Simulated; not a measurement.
# TaGe3W2: what a guessed cell relaxes into

Where does this trial cell of TaGe3W2 go when cell and atoms are let free?

Computed with an electronic-structure code (DFT PBE, scalar-relativistic, plane waves, PAW, unless a step's input says otherwise).

1 further run of the same task is left out (it didn't finish).

## 1. The structure to begin with

Symmetry: P6/mmm, No. 191, hexagonal system. The conventional cell has a = 3.832 Å, b = 3.832 Å, c = 9.721 Å, α = 90.00°, β = 90.00°, γ = 120.00°. Around Ta (site symmetry 6/mmm) lie 2 W at 2.15 Å and 6 Ge at 2.21 Å. Ge (site symmetry 6/mmm) has 2 W at 2.71 Å in its first shell of neighbours. Around Ge (site symmetry -6m2) lie 3 Ge at 2.21 Å and 3 Ta at 2.21 Å. W (site symmetry 6mm) is surrounded by 1 Ta at 2.15 Å and 1 Ge at 2.71 Å.

Coordinates:

```cif
data_structure
_symmetry_space_group_name_H-M 'P 1'
_symmetry_Int_Tables_number 1
_cell_length_a 3.8318
_cell_length_b 3.8318
_cell_length_c 9.7215
_cell_angle_alpha 90.000
_cell_angle_beta 90.000
_cell_angle_gamma 120.000
_cell_volume 123.62
loop_
_atom_site_label
_atom_site_type_symbol
_atom_site_fract_x
_atom_site_fract_y
_atom_site_fract_z
_atom_site_occupancy
Ta1 Ta 0.00000 0.00000 0.00000 1
Ge1 Ge 0.00000 0.00000 0.50000 1
Ge2 Ge 0.33333 0.66667 0.00000 1
Ge3 Ge 0.66667 0.33333 0.00000 1
W1 W 0.00000 0.00000 0.22143 1
W2 W 0.00000 0.00000 0.77857 1
```

The cell is invented: random cell by space group and Wyckoff sites (P6/mmm, No. 191). Its size is a rough estimate.

## 2. A first look at the guess

Contents of input.yaml:

```yaml
crystal:
  lattice:
    - [3.83183245, 0.0, 0.0]
    - [-1.91591623, 3.31846425, 0.0]
    - [0.0, 0.0, 9.72147427]
  atoms:
    - { symbol: Ta, position: [0.0, 0.0, 0.0] }
    - { symbol: Ge, position: [0.0, 0.0, 0.5] }
    - { symbol: Ge, position: [0.33333333, 0.66666667, 0.0] }
    - { symbol: Ge, position: [0.66666667, 0.33333333, 0.0] }
    - { symbol: W, position: [0.0, 0.0, 0.22143482] }
    - { symbol: W, position: [0.0, 0.0, 0.77856518] }
basis:
  ecutwfc: 420
kpoints:
  mp_grid: { grid: [6, 6, 2] }
hamiltonian:
  xc: pbe
scf:
  occupations: { method: gaussian, width: 0.1 }
  lower_state_search: "off"
output:
  forces: true
  stress: true
  eigenvalues: true
```

Command:

```
$ dft run input.yaml --threads 1 --pin off --max-ram 2560MiB --backend cpu --events-out ev --progress --plain --runs-dir out
```

The program printed (excerpt; [...] marks lines left out):

```text
Warning: RAYON_NUM_THREADS=1 ignored (pool sized by the plan → 1); use --threads N
[...]
Pseudopotentials: kind: paw
Pseudopotential: Ta, paw, valence charge 13, recommended cutoff 420 eV (normal), Ta.paw
Pseudopotential: Ge, paw, valence charge 14, recommended cutoff 420 eV (normal), Ge.paw
Pseudopotential: W, paw, valence charge 14, recommended cutoff 420 eV (normal), W.paw
Functional definition: PBE
[...]
Crystal: 6 atoms, lattice volume = 123.616 Å³
Basis set: ecut = 420 eV, 2433 PW (Γ), exchange–correlation on 54×54×144 points (8 copies of the dense FFT grid, shifted against one another)
Bands: 50, of which v1, the nominal top of the filled ones, is band 42 counted from 1 (41 counted from 0)
[...]
SCF converged after 10 iterations
Free energy (F): -43563.443580 eV
[...]
E sigma→0 (E₀):  -43563.423790 eV
Entropy (-TS):   -0.039580 eV (-6.597 meV/atom)
Fermi energy:    12.857121 eV
[...]
--- Forces (eV/Å), atoms counted from 1 ---
  atom   1  Ta     0.00000000    -0.00000000     0.00000000
  atom   2  Ge    -0.00000000     0.00000000     0.00000000
  atom   3  Ge     0.00000000     0.00000000    -0.00000000
  atom   4  Ge    -0.00000000    -0.00000000     0.00000000
  atom   5  W      0.00000000    -0.00000000     7.86356926
  atom   6  W      0.00000000     0.00000000    -7.86356926
[...]
--- Stress (GPa, compression-positive) ---
       68.099831      -0.000000       0.000000
       -0.000000      68.099831      -0.000000
        0.000000      -0.000000      30.897203
  P = ⅓ Tr σ = 55.6990 GPa (556.990 kbar)
--- Band table (eV; the first three rows and the last of 14) ---
[...]
```

Run time: 6 s. Hardware: 1 thread of Arm Neoverse V2, shared host; peak memory 0.41 GiB.

The probe gives pressure 55.7 GPa, largest force 7.86 eV/Å, gap on this mesh none (metal). A cheap, loose relaxation comes first.

[end of part 1 of 3]
